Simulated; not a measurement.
# YB7: a trial structure relaxed, part 2 of 3

Where does this trial cell of YB7 go when cell and atoms are let free?

DFT PBE, scalar-relativistic, plane waves, PAW. The steps go on from the part before.

### 3 A loose first relaxation

The input, input.yaml:

```yaml
crystal:
  lattice:
    - [4.40233929, 0.0, 0.0]
    - [0.0, 4.40233929, 0.0]
    - [0.0, 0.0, 4.40233929]
  atoms:
    - { symbol: "Y", position: [0.0, 0.0, 0.0] }
    - { symbol: B, position: [0.5, 0.5, 0.5] }
    - { symbol: B, position: [0.78733211, 0.5, 0.5] }
    - { symbol: B, position: [0.21266789, 0.5, 0.5] }
    - { symbol: B, position: [0.5, 0.78733211, 0.5] }
    - { symbol: B, position: [0.5, 0.21266789, 0.5] }
    - { symbol: B, position: [0.5, 0.5, 0.78733211] }
    - { symbol: B, position: [0.5, 0.5, 0.21266789] }
basis:
  ecutwfc: 420
kpoints:
  mp_grid: { grid: [4, 4, 4] }
hamiltonian:
  xc: pbe
scf:
  occupations: { method: gaussian, width: 0.1 }
  lower_state_search: "off"
output:
  forces: true
  stress: true
  eigenvalues: true
relax:
  adjacent_minimum: "off"
  f_tol: 0.04
  max_steps: 70
  cell: { stress_tol: 0.4 }
```

Started as:

```
$ dft run input.yaml --threads 1 --pin off --max-ram 2048MiB --backend cpu --events-out ev --progress --plain --runs-dir out
```

The log of the run:

```text
Warning: RAYON_NUM_THREADS=1 ignored (pool sized by the plan → 1); use --threads N
Engine: dft, x86_64-unknown-linux-gnu
Pseudopotentials: kind: paw
Pseudopotential: Y, paw, valence charge 11, recommended cutoff 420 eV (normal), Y.paw
Pseudopotential: B, paw, valence charge 3, recommended cutoff 420 eV (normal), B.paw
Functional definition: PBE
  parameter kappa = 0.804
  parameter beta = 0.06672455060314922
  exchange = pbe_x(kappa = kappa, mu = beta*pi^2/3)
  correlation = pbe_c(beta = beta)
Crystal: 8 atoms, lattice volume = 85.320 Å³
Basis set: ecut = 420 eV, 1743 PW (Γ), exchange–correlation on 60×60×60 points (8 copies of the dense FFT grid, shifted against one another)
Bands: 24, of which v1, the nominal top of the filled ones, is band 16 counted from 1 (15 counted from 0)
Symmetry: 48 space group operations
Space group: Pm-3m (ITA 221), of the structure as read, at distance tolerance 4.4e-5 Å
k-points: 10 of 64
Non-local potential: Y, projectors of the file, l = 0: 3, l = 1: 2, l = 2: 2, l = 3: 1
Non-local potential: B, projectors of the file, l = 0: 2, l = 1: 2, l = 2: 1
PAW form: soft (Blöchl's): semilocal exchange-correlation on the pseudo side does not see the compensation charge
PAW one-centre angular grid: Y, 590 points (default); XC on 64 Gauss nodes
PAW one-centre angular grid: B, 110 points (default); XC on 64 Gauss nodes
Initial density: superposition of atomic densities (neutral atoms: chi_scale 0, normalization atom), corrected by the library's trained network
Initial wavefunctions: pseudopotential atomic-orbital guess
Functional: x = pbe(κ = 0.804, μ = 0.2195149727645171), c = pbe(β = 0.06672455060314922)
SCF iter   1: F=—  HF=-4921.707591 eV  |F-HF|=—  |Δ(HF+E_count)|=         —  Δρ=5.63e-2  dr2=8.78e0  ethr=1.77e-3  ⟨swp⟩=6.3  Hψ=1202  notcnv=0
preconditioner: auto → Resta (q_TF=auto, 2.317 Å⁻¹)  ε∞=5.1  [insulator: Δε(μ)=0.133 eV  Ē_g=9.741 eV  σ=0.100 eV  W_gap=0.65  n_scr=18 (ndim 8)  ℏωp=19.7 eV  f_vac=0.000  D(μ)=4.09/eV (n_scr^D=32)  ε∞_Penn≈5.1]
SCF iter   2: F=—  HF=-4919.567001 eV  |F-HF|=—  |Δ(HF+E_count)|=    2.14e0  Δρ=1.68e-2  dr2=4.48e-1  ethr=1.77e-3  ⟨swp⟩=3.7  Hψ=571  notcnv=0  defer=22
preconditioner: auto → Kerker (q_TF=auto, 2.317 Å⁻¹)  [metal: Δε(μ)=0.040 eV  Ē_g=9.628 eV  σ=0.100 eV  W_gap=0.22  n_scr=18 (ndim 8)  ℏωp=18.9 eV  f_vac=0.000  D(μ)=5.49/eV (n_scr^D=56)]
SCF iter   3: F=—  HF=-4919.438239 eV  |F-HF|=—  |Δ(HF+E_count)|=   1.29e-1  Δρ=7.60e-3  dr2=5.65e-2  ethr=1.40e-3  ⟨swp⟩=2.9  Hψ=436  notcnv=0  defer=22
SCF iter   4: F=—  HF=-4919.422505 eV  |F-HF|=—  |Δ(HF+E_count)|=   1.57e-2  Δρ=1.30e-3  dr2=1.40e-3  ethr=1.77e-4  ⟨swp⟩=2.4  Hψ=375  notcnv=0  defer=20
SCF iter   5: F=—  HF=-4919.422839 eV  |F-HF|=—  |Δ(HF+E_count)|=   3.34e-4  Δρ=3.47e-4  dr2=9.54e-5  ethr=4.39e-6  ⟨swp⟩=2.1  Hψ=283  notcnv=0  defer=20
SCF iter   6: F=—  HF=-4919.422900 eV  |F-HF|=—  |Δ(HF+E_count)|=   6.14e-5  Δρ=6.77e-5  dr2=4.70e-6  ethr=2.98e-7  ⟨swp⟩=2.6  Hψ=351  notcnv=0  defer=20
SCF iter   7: F=—  HF=-4919.422901 eV  |F-HF|=—  |Δ(HF+E_count)|=   9.94e-7  Δρ=1.61e-5  dr2=2.98e-7  ethr=1.47e-8  ⟨swp⟩=2.6  Hψ=346  notcnv=0  defer=20
SCF iter   8: F=-4919.422901 eV  HF=-4919.422901 eV  |F-HF|=3.11e-10  |Δ(HF+E_count)|=   2.92e-8  Δρ=3.22e-6  dr2=9.78e-9  ethr=3.13e-10  ⟨swp⟩=12.0  Hψ=1230  notcnv=0
SCF 1 converged in 8 iterations: F = -4919.422901 eV  dr2 = 9.78e-9
relax step   1: F+E_penalty+E_count = -4919.42290132 eV  Δ(F+E_penalty+E_count) = +0.000e0 eV  max|allowed force component| = 1.817e1 eV/Å  Δτ_max = 0.0000 Å  P = +50.446 GPa  Ω = 85.320 Å³  (8 SCF iters, dr2 threshold 1.00e-7 eV, accepted)
Crystal: 8 atoms, lattice volume = 77.595 Å³
Basis set: ecut = 420 eV, 1503 PW (Γ), exchange–correlation on 60×60×60 points (8 copies of the dense FFT grid, shifted against one another)
Initial density: handed on by an earlier stage of this run
Initial wavefunctions: those handed on with the density
SCF iter   1: F=—  HF=-4928.563585 eV  |F-HF|=—  |Δ(HF+E_count)|=         —  Δρ=4.57e-2  dr2=2.05e0  ethr=3.10e-3  ⟨swp⟩=7.8  Hψ=1308  notcnv=0
preconditioner: auto → Resta (q_TF=auto, 2.354 Å⁻¹)  ε∞=4.6  [insulator: Δε(μ)=0.160 eV  Ē_g=10.843 eV  σ=0.100 eV  W_gap=0.66  n_scr=18 (ndim 8)  ℏωp=20.7 eV  f_vac=0.000  D(μ)=2.87/eV (n_scr^D=26)  ε∞_Penn≈4.6]
SCF iter   2: F=—  HF=-4927.921073 eV  |F-HF|=—  |Δ(HF+E_count)|=   6.43e-1  Δρ=1.80e-2  dr2=2.98e-1  ethr=3.10e-3  ⟨swp⟩=2.2  Hψ=482  notcnv=0  defer=25
SCF iter   3: F=—  HF=-4927.820354 eV  |F-HF|=—  |Δ(HF+E_count)|=   1.01e-1  Δρ=2.41e-3  dr2=3.83e-3  ethr=9.31e-4  ⟨swp⟩=2.2  Hψ=390  notcnv=0  defer=25
SCF iter   4: F=—  HF=-4927.819383 eV  |F-HF|=—  |Δ(HF+E_count)|=   9.71e-4  Δρ=5.73e-4  dr2=6.47e-4  ethr=1.20e-5  ⟨swp⟩=2.4  Hψ=487  notcnv=0  defer=22
SCF iter   5: F=—  HF=-4927.819242 eV  |F-HF|=—  |Δ(HF+E_count)|=   1.41e-4  Δρ=2.29e-4  dr2=5.05e-5  ethr=2.02e-6  ⟨swp⟩=2.2  Hψ=296  notcnv=0  defer=22
SCF iter   6: F=—  HF=-4927.819255 eV  |F-HF|=—  |Δ(HF+E_count)|=   1.29e-5  Δρ=6.43e-5  dr2=6.75e-6  ethr=1.58e-7  ⟨swp⟩=2.2  Hψ=309  notcnv=0  defer=22
SCF iter   7: F=-4927.819253 eV  HF=-4927.819253 eV  |F-HF|=6.80e-8  |Δ(HF+E_count)|=   1.34e-6  Δρ=9.06e-6  dr2=1.22e-7  ethr=2.50e-9  ⟨swp⟩=9.1  Hψ=1373  notcnv=0
SCF 2 converged in 7 iterations: F = -4927.819253 eV  dr2 = 1.22e-7
relax step   2: F+E_penalty+E_count = -4927.81925317 eV  Δ(F+E_penalty+E_count) = -8.396e0 eV  max|allowed force component| = 9.493e0 eV/Å  Δτ_max = 0.1263 Å  P = +46.117 GPa  Ω = 77.595 Å³  energy of the carried Pulay correction = +1.201e-2 eV  (7 SCF iters, dr2 threshold 8.00e-7 eV, accepted)
Crystal: 8 atoms, lattice volume = 89.923 Å³
Basis set: ecut = 420 eV, 1791 PW (Γ), exchange–correlation on 60×60×60 points (8 copies of the dense FFT grid, shifted against one another)
SCF iter   1: F=—  HF=-4933.629889 eV  |F-HF|=—  |Δ(HF+E_count)|=         —  Δρ=4.61e-2  dr2=4.22e0  ethr=3.10e-3  ⟨swp⟩=7.9  Hψ=1260  notcnv=0
preconditioner: auto → Resta (q_TF=auto, 2.297 Å⁻¹)  ε∞=5.8  [insulator: Δε(μ)=0.109 eV  Ē_g=8.757 eV  σ=0.100 eV  W_gap=0.52  n_scr=18 (ndim 8)  ℏωp=19.2 eV  f_vac=0.000  D(μ)=3.21/eV (n_scr^D=26)  ε∞_Penn≈5.8]
SCF iter   2: F=—  HF=-4932.408581 eV  |F-HF|=—  |Δ(HF+E_count)|=    1.22e0  Δρ=1.72e-2  dr2=5.72e-1  ethr=3.10e-3  ⟨swp⟩=3.0  Hψ=531  notcnv=0  defer=14
SCF iter   3: F=—  HF=-4932.216193 eV  |F-HF|=—  |Δ(HF+E_count)|=   1.92e-1  Δρ=3.31e-3  dr2=9.64e-3  ethr=1.79e-3  ⟨swp⟩=2.5  Hψ=441  notcnv=0  defer=14
SCF iter   4: F=—  HF=-4932.213376 eV  |F-HF|=—  |Δ(HF+E_count)|=   2.82e-3  Δρ=6.94e-4  dr2=6.66e-4  ethr=3.01e-5  ⟨swp⟩=2.6  Hψ=419  notcnv=0  defer=14
SCF iter   5: F=—  HF=-4932.213321 eV  |F-HF|=—  |Δ(HF+E_count)|=   5.55e-5  Δρ=1.65e-4  dr2=1.77e-5  ethr=2.08e-6  ⟨swp⟩=2.6  Hψ=386  notcnv=0  defer=14
SCF iter   6: F=-4932.213330 eV  HF=-4932.213331 eV  |F-HF|=8.40e-8  |Δ(HF+E_count)|=   9.54e-6  Δρ=2.48e-5  dr2=5.66e-7  ethr=2.50e-9  ⟨swp⟩=9.8  Hψ=1514  notcnv=0
SCF 3 converged in 6 iterations: F = -4932.213330 eV  dr2 = 5.66e-7
relax step   3: F+E_penalty+E_count = -4932.21333042 eV  Δ(F+E_penalty+E_count) = -4.394e0 eV  max|allowed force component| = 9.250e-1 eV/Å  Δτ_max = 0.0799 Å  P = +12.304 GPa  Ω = 89.923 Å³  energy of the carried Pulay correction = -6.653e-3 eV  (6 SCF iters, dr2 threshold 8.00e-7 eV, accepted)
Crystal: 8 atoms, lattice volume = 99.205 Å³
Basis set: ecut = 420 eV, 1935 PW (Γ), exchange–correlation on 60×60×60 points (8 copies of the dense FFT grid, shifted against one another)
iter 1 solved again at ethr=2.62e-3 eV; its pass at ethr=3.10e-3 eV (dr2=8.37e-1 eV) is discarded
SCF iter   1: F=—  HF=-4932.666341 eV  |F-HF|=—  |Δ(HF+E_count)|=         —  Δρ=1.73e-2  dr2=8.51e-1  ethr=2.62e-3  ⟨swp⟩=1.1  Hψ=1354  notcnv=0
preconditioner: auto → Resta (q_TF=auto, 2.259 Å⁻¹)  ε∞=5.7  [insulator: Δε(μ)=0.111 eV  Ē_g=8.403 eV  σ=0.100 eV  W_gap=0.55  n_scr=18 (ndim 8)  ℏωp=18.3 eV  f_vac=0.000  D(μ)=4.68/eV (n_scr^D=32)  ε∞_Penn≈5.7]
SCF iter   2: F=—  HF=-4932.510620 eV  |F-HF|=—  |Δ(HF+E_count)|=   1.56e-1  Δρ=8.97e-3  dr2=2.39e-1  ethr=2.62e-3  ⟨swp⟩=1.1  Hψ=242  notcnv=0
preconditioner: auto → Kerker (q_TF=auto, 2.259 Å⁻¹)  [metal: Δε(μ)=0.129 eV  Ē_g=8.522 eV  σ=0.100 eV  W_gap=0.48  n_scr=18 (ndim 8)  ℏωp=18.3 eV  f_vac=0.000  D(μ)=5.04/eV (n_scr^D=32)]
SCF iter   3: F=—  HF=-4932.450611 eV  |F-HF|=—  |Δ(HF+E_count)|=   6.00e-2  Δρ=8.79e-4  dr2=1.90e-3  ethr=7.47e-4  ⟨swp⟩=2.4  Hψ=477  notcnv=0  defer=9
SCF iter   4: F=—  HF=-4932.450532 eV  |F-HF|=—  |Δ(HF+E_count)|=   7.97e-5  Δρ=2.52e-4  dr2=5.32e-5  ethr=5.94e-6  ⟨swp⟩=1.8  Hψ=355  notcnv=0  defer=9
SCF iter   5: F=—  HF=-4932.450734 eV  |F-HF|=—  |Δ(HF+E_count)|=   2.02e-4  Δρ=3.13e-5  dr2=7.95e-7  ethr=2.50e-9  ⟨swp⟩=8.6  Hψ=1412  notcnv=0
SCF iter   6: F=-4932.450734 eV  HF=-4932.450734 eV  |F-HF|=4.89e-8  |Δ(HF+E_count)|=   5.84e-7  Δρ=8.52e-6  dr2=8.55e-8  ethr=2.48e-9  ⟨swp⟩=2.8  Hψ=754  notcnv=0
SCF 4 converged in 6 iterations: F = -4932.450734 eV  dr2 = 8.55e-8
relax step   4: F+E_penalty+E_count = -4932.45073424 eV  Δ(F+E_penalty+E_count) = -2.374e-1 eV  max|allowed force component| = 1.527e0 eV/Å  Δτ_max = 0.0042 Å  P = -1.597 GPa  Ω = 99.205 Å³  energy of the carried Pulay correction = -1.906e-2 eV  (6 SCF iters, dr2 threshold 8.00e-7 eV, accepted)
Crystal: 8 atoms, lattice volume = 98.566 Å³
iter 1 solved again at ethr=2.59e-4 eV; its pass at ethr=3.10e-3 eV (dr2=8.29e-2 eV) is discarded
SCF iter   1: F=—  HF=-4932.566908 eV  |F-HF|=—  |Δ(HF+E_count)|=         —  Δρ=7.69e-3  dr2=8.27e-2  ethr=2.59e-4  ⟨swp⟩=1.2  Hψ=1302  notcnv=0
preconditioner: auto → Resta (q_TF=auto, 2.262 Å⁻¹)  ε∞=5.5  [insulator: Δε(μ)=0.191 eV  Ē_g=8.641 eV  σ=0.100 eV  W_gap=0.68  n_scr=18 (ndim 8)  ℏωp=18.3 eV  f_vac=0.000  D(μ)=4.85/eV (n_scr^D=32)  ε∞_Penn≈5.5]
SCF iter   2: F=—  HF=-4932.542845 eV  |F-HF|=—  |Δ(HF+E_count)|=   2.41e-2  Δρ=2.95e-3  dr2=9.33e-3  ethr=2.59e-4  ⟨swp⟩=2.3  Hψ=331  notcnv=0
SCF iter   3: F=—  HF=-4932.539638 eV  |F-HF|=—  |Δ(HF+E_count)|=   3.21e-3  Δρ=5.41e-4  dr2=2.33e-4  ethr=2.91e-5  ⟨swp⟩=2.0  Hψ=327  notcnv=0
SCF iter   4: F=—  HF=-4932.539732 eV  |F-HF|=—  |Δ(HF+E_count)|=   9.36e-5  Δρ=8.39e-5  dr2=5.73e-6  ethr=7.29e-7  ⟨swp⟩=2.5  Hψ=378  notcnv=0
SCF iter   5: F=-4932.539733 eV  HF=-4932.539733 eV  |F-HF|=1.98e-7  |Δ(HF+E_count)|=   1.60e-6  Δρ=2.19e-5  dr2=5.28e-7  ethr=2.50e-9  ⟨swp⟩=7.8  Hψ=1224  notcnv=0
SCF 5 converged in 5 iterations: F = -4932.539733 eV  dr2 = 5.28e-7
relax step   5: F+E_penalty+E_count = -4932.53973348 eV  Δ(F+E_penalty+E_count) = -8.900e-2 eV  max|allowed force component| = 2.890e-1 eV/Å  Δτ_max = 0.0210 Å  P = +0.001 GPa  Ω = 98.566 Å³  energy of the carried Pulay correction = -1.825e-2 eV  (5 SCF iters, dr2 threshold 8.00e-7 eV, accepted)
Crystal: 8 atoms, lattice volume = 98.472 Å³
iter 1 solved again at ethr=5.90e-6 eV; its pass at ethr=3.10e-3 eV (dr2=1.89e-3 eV) is discarded
SCF iter   1: F=—  HF=-4932.543260 eV  |F-HF|=—  |Δ(HF+E_count)|=         —  Δρ=1.12e-3  dr2=1.73e-3  ethr=5.90e-6  ⟨swp⟩=1.7  Hψ=1145  notcnv=0
preconditioner: auto → Resta (q_TF=auto, 2.262 Å⁻¹)  ε∞=5.5  [insulator: Δε(μ)=0.182 eV  Ē_g=8.624 eV  σ=0.100 eV  W_gap=0.67  n_scr=18 (ndim 8)  ℏωp=18.3 eV  f_vac=0.000  D(μ)=4.86/eV (n_scr^D=32)  ε∞_Penn≈5.5]
SCF iter   2: F=—  HF=-4932.542715 eV  |F-HF|=—  |Δ(HF+E_count)|=   5.45e-4  Δρ=4.41e-4  dr2=2.40e-4  ethr=5.39e-6  ⟨swp⟩=2.2  Hψ=311  notcnv=0
SCF iter   3: F=—  HF=-4932.542803 eV  |F-HF|=—  |Δ(HF+E_count)|=   8.75e-5  Δρ=6.47e-5  dr2=2.79e-6  ethr=7.50e-7  ⟨swp⟩=2.1  Hψ=355  notcnv=0
SCF iter   4: F=-4932.542802 eV  HF=-4932.542802 eV  |F-HF|=7.73e-8  |Δ(HF+E_count)|=   9.17e-7  Δρ=1.40e-5  dr2=1.78e-7  ethr=2.50e-9  ⟨swp⟩=6.8  Hψ=1122  notcnv=0
SCF 6 converged in 4 iterations: F = -4932.542802 eV  dr2 = 1.78e-7
relax step   6: F+E_penalty+E_count = -4932.54280195 eV  Δ(F+E_penalty+E_count) = -3.068e-3 eV  max|allowed force component| = 1.589e-4 eV/Å  Δτ_max = 0.0032 Å  P = -0.053 GPa  Ω = 98.472 Å³  energy of the carried Pulay correction = -1.813e-2 eV  (4 SCF iters, dr2 threshold 8.00e-7 eV, accepted)
Basis set: ecut = 420 eV, 1935 PW (Γ), exchange–correlation on 64×64×64 points (8 copies of the dense FFT grid, shifted against one another)
Initial wavefunctions: pseudopotential atomic-orbital guess (no wavefunctions were taken with the density)
iter 1 solved again at ethr=9.77e-8 eV; its pass at ethr=3.10e-3 eV (dr2=3.13e-5 eV) is discarded
SCF iter   1: F=—  HF=-4932.568039 eV  |F-HF|=—  |Δ(HF+E_count)|=         —  Δρ=4.28e-4  dr2=2.32e-5  ethr=9.77e-8  ⟨swp⟩=3.6  Hψ=1873  notcnv=0
preconditioner: auto → Resta (q_TF=auto, 2.262 Å⁻¹)  ε∞=5.5  [insulator: Δε(μ)=0.185 eV  Ē_g=8.626 eV  σ=0.100 eV  W_gap=0.68  n_scr=18 (ndim 8)  ℏωp=18.3 eV  f_vac=0.000  D(μ)=4.87/eV (n_scr^D=32)  ε∞_Penn≈5.5]
SCF iter   2: F=—  HF=-4932.568134 eV  |F-HF|=—  |Δ(HF+E_count)|=   9.44e-5  Δρ=2.29e-4  dr2=5.63e-6  ethr=7.24e-8  ⟨swp⟩=2.5  Hψ=333  notcnv=0
SCF iter   3: F=—  HF=-4932.568175 eV  |F-HF|=—  |Δ(HF+E_count)|=   4.16e-5  Δρ=2.60e-5  dr2=1.28e-7  ethr=1.76e-8  ⟨swp⟩=2.0  Hψ=364  notcnv=0
SCF iter   4: F=—  HF=-4932.568172 eV  |F-HF|=—  |Δ(HF+E_count)|=   3.18e-6  Δρ=2.32e-6  dr2=2.46e-9  ethr=1.60e-11  ⟨swp⟩=5.3  Hψ=1213  notcnv=0
SCF iter   5: F=-4932.568172 eV  HF=-4932.568172 eV  |F-HF|=3.64e-12  |Δ(HF+E_count)|=   1.46e-9  Δρ=2.24e-7  dr2=3.58e-11  ethr=7.70e-12  ⟨swp⟩=2.2  Hψ=804  notcnv=0
SCF 7 converged in 5 iterations: F = -4932.568172 eV  dr2 = 3.58e-11
relax step   7: F+E_penalty+E_count = -4932.56817228 eV  Δ(F+E_penalty+E_count) = -2.537e-2 eV  max|allowed force component| = 5.422e-3 eV/Å  Δτ_max = 0.0000 Å  P = +0.198 GPa  Ω = 98.472 Å³  stress off target by 1.98e-1 GPa  SCF on the basis re-selected at this cell (its energy is not comparable with the rows above)  (5 SCF iters)
basis re-selected at this cell: Δ(F+E_penalty+E_count) = -2.537e-2 eV, ΔP = +0.250 GPa vs the last step (what re-selecting the basis moved, of the pressure what is left beyond the Pulay correction that the steps carried, after the strain that the cell walked since its last selection, with what the two solves' SCF thresholds leave and, on support functions, any second-order correction that the steps lacked; it is no measure of the basis error at this ecutwfc). The dense FFT grid was sized anew with the basis: this SCF ran on 32×32×32 points, the steps before it on 30×30×30, so part of this shift can come from that change (see relax.cell in the input reference). This SCF's stress stands 1.98e-1 GPa from its target on what of the cell is left free (relax.cell.stress_tol is 4.00e-1 GPa) and its largest allowed force component is 5.42e-3 eV/Å (relax.f_tol is 4.00e-2 eV/Å): within both
SCF converged after 5 iterations
Free energy (F): -4932.568172 eV
Harris-Foulkes:  -4932.568172 eV  (|F-HF|=3.64e-12)
Internal energy: -4932.543818 eV  (E = F + TS)
E sigma→0 (E₀):  -4932.555995 eV
Entropy (-TS):   -0.024354 eV (-3.044 meV/atom)
Fermi energy:    8.402754 eV
--- Per-component energies (eV) ---
  E_band       = -129.549948
  E_kinetic    = 639.588402
  E_local      = -934.518683  (includes V_loc(G=0)·N_el)
  E_nonlocal   = 134.248164
  E_hartree    = 281.244395
  E_xc         = -393.355639
  E_vxc        = -459.274433  (∫ρ·V_xc dr)
  E_paw        = -3375.892221  (= ΣΔE_a)
  E_vpaw       = -72.082246  (= ΣTr[D̂ρ^β])
  E_aug_tail   = -0.000017  (compensation charges beyond the density's cutoff)
  E_ewald      = -1283.858219
  E_smearing   = -0.024354  (= −TS)
  E_closure    = -0.000000  (closes the sum)
  Σ components = -4932.568172   (vs F -4932.568172, Δ=0.00e0)
--- Forces (eV/Å), atoms counted from 1 ---
  atom   1  Y     -0.00000000     0.00000000     0.00000000
  atom   2  B      0.00000000    -0.00000000    -0.00000000
  atom   3  B      0.00542218    -0.00000000     0.00000000
  atom   4  B     -0.00542218     0.00000000    -0.00000000
  atom   5  B     -0.00000000     0.00542218    -0.00000000
  atom   6  B      0.00000000    -0.00542218     0.00000000
  atom   7  B     -0.00000000     0.00000000     0.00542218
  atom   8  B      0.00000000    -0.00000000    -0.00542218
  max |Σ_I F_I| component: 3.21e-17 eV/Å
--- Stress (GPa, compression-positive) ---
        0.197502      -0.000000      -0.000000
       -0.000000       0.197502       0.000000
       -0.000000       0.000000       0.197502
  P = ⅓ Tr σ = 0.1975 GPa (1.975 kbar)
--- Band table (eV; the first three rows and the last of 10) ---
  k-point 0: bands = ["-36.0977", "-15.9790", "-15.9790", "-15.9790", "-7.2122", "-1.4146", "-1.4146", "-1.4146", "-0.1925", "0.2584", "0.2584", "7.2202", "7.2202", "7.2202", "7.7165", "7.7165", "7.7165", "8.3222", "8.3222", "8.3222", "8.9317", "8.9317", "9.8250", "10.6253"]
  k-point 1: bands = ["-36.0974", "-15.9900", "-15.9779", "-15.9779", "-7.1061", "-2.3315", "-1.3325", "-1.3325", "0.0418", "0.3333", "1.2478", "5.5615", "5.5615", "6.6226", "7.4242", "7.4283", "7.6283", "7.6283", "9.3629", "10.0788", "10.0788", "10.1591", "10.3069", "11.1073"]
  k-point 2: bands = ["-36.0972", "-16.0010", "-15.9767", "-15.9767", "-6.9879", "-2.8980", "-1.2442", "-1.2442", "0.1470", "0.4137", "2.0564", "4.8289", "4.8289", "6.0205", "6.8958", "7.2758", "7.2758", "7.7100", "9.6454", "10.1767", "10.3722", "11.3072", "11.5176", "11.5176"]
  k-point 9: bands = ["-36.0961", "-15.9943", "-15.9943", "-15.9943", "-6.6496", "-2.4536", "-2.4536", "-2.4536", "2.1758", "2.1758", "2.1758", "3.0782", "3.0782", "3.0782", "9.6691", "10.0128", "10.0128", "10.0128", "10.4447", "10.4447", "10.4843", "10.4843", "10.5952", "10.5952"]
--- Relaxed structure (6 steps of the walk, 6 accepted, 1 SCFs on fresh bases) ---
  F+E_penalty+E_count = -4932.56817228 eV   max|allowed force component| = 5.422e-3 eV/Å   (the final SCF, on the basis selected at the relaxed cell)
  cell:  # Å, volume = 98.4721 Å³
    - [4.617827534855828, -1.0231502829557192e-33, 1.2799409422073504e-33]
    - [5.175936725540696e-34, 4.617827534855828, 6.419766481290786e-34]
    - [1.2799409422073504e-33, 8.9876730738071e-34, 4.617827534855828]
  atoms:
    - { symbol: Y, position: [-4.999456573338237e-18, -5.171851627591293e-18, -1.0836260553048415e-18] }
    - { symbol: B, position: [0.49999999999999994, 0.49999999999999994, 0.49999999999999994] }
    - { symbol: B, position: [0.8372436650735474, 0.49999999999999994, 0.49999999999999994] }
    - { symbol: B, position: [0.16275633492645256, 0.49999999999999994, 0.49999999999999994] }
    - { symbol: B, position: [0.49999999999999994, 0.8372436650735474, 0.49999999999999994] }
    - { symbol: B, position: [0.49999999999999994, 0.16275633492645258, 0.49999999999999994] }
    - { symbol: B, position: [0.49999999999999994, 0.49999999999999994, 0.8372436650735474] }
    - { symbol: B, position: [0.49999999999999994, 0.49999999999999994, 0.16275633492645256] }
```

It took 8.6 s on 1 thread of Intel Xeon Platinum 8488C (Sapphire Rapids), shared host; peak memory 0.42 GiB.

The steps of the relaxation:

```
step  E - E(step 1) (eV/cell)  largest force component (eV/Å)  pressure (GPa)  volume (Å³)
   1                   0.0000                         18.1730           50.45        85.32
   2                  -8.3964                          9.4930           46.12        77.59
   3                 -12.7904                          0.9250           12.30        89.92
   4                 -13.0278                          1.5270           -1.60        99.21
   5                 -13.1168                          0.2890            0.00        98.57
   6                 -13.1199                          0.0002           -0.05        98.47
   7                 -13.1453                          0.0054            0.20        98.47
```

Step 1 is the start. Step 7 repeats the geometry before it on a plane-wave basis chosen anew for that cell, so its energy need not be comparable with the rows above.

|  | before | after | change |
| --- | --- | --- | --- |
| a (Å) | 4.402 | 4.618 | +4.9 % |
| b (Å) | 4.402 | 4.618 | +4.9 % |
| c (Å) | 4.402 | 4.618 | +4.9 % |
| volume (Å³/atom) | 10.66 | 12.31 | +15.4 % |
| shortest distance (Å) | 1.265 | 1.503 | +18.8 % |
| space group (0.01 Å) | Pm-3m | Pm-3m | same |

Forces and stress were held to the start's 48 operations: a distortion of lower symmetry was not tested.

(Continued in part 3 of 3.)
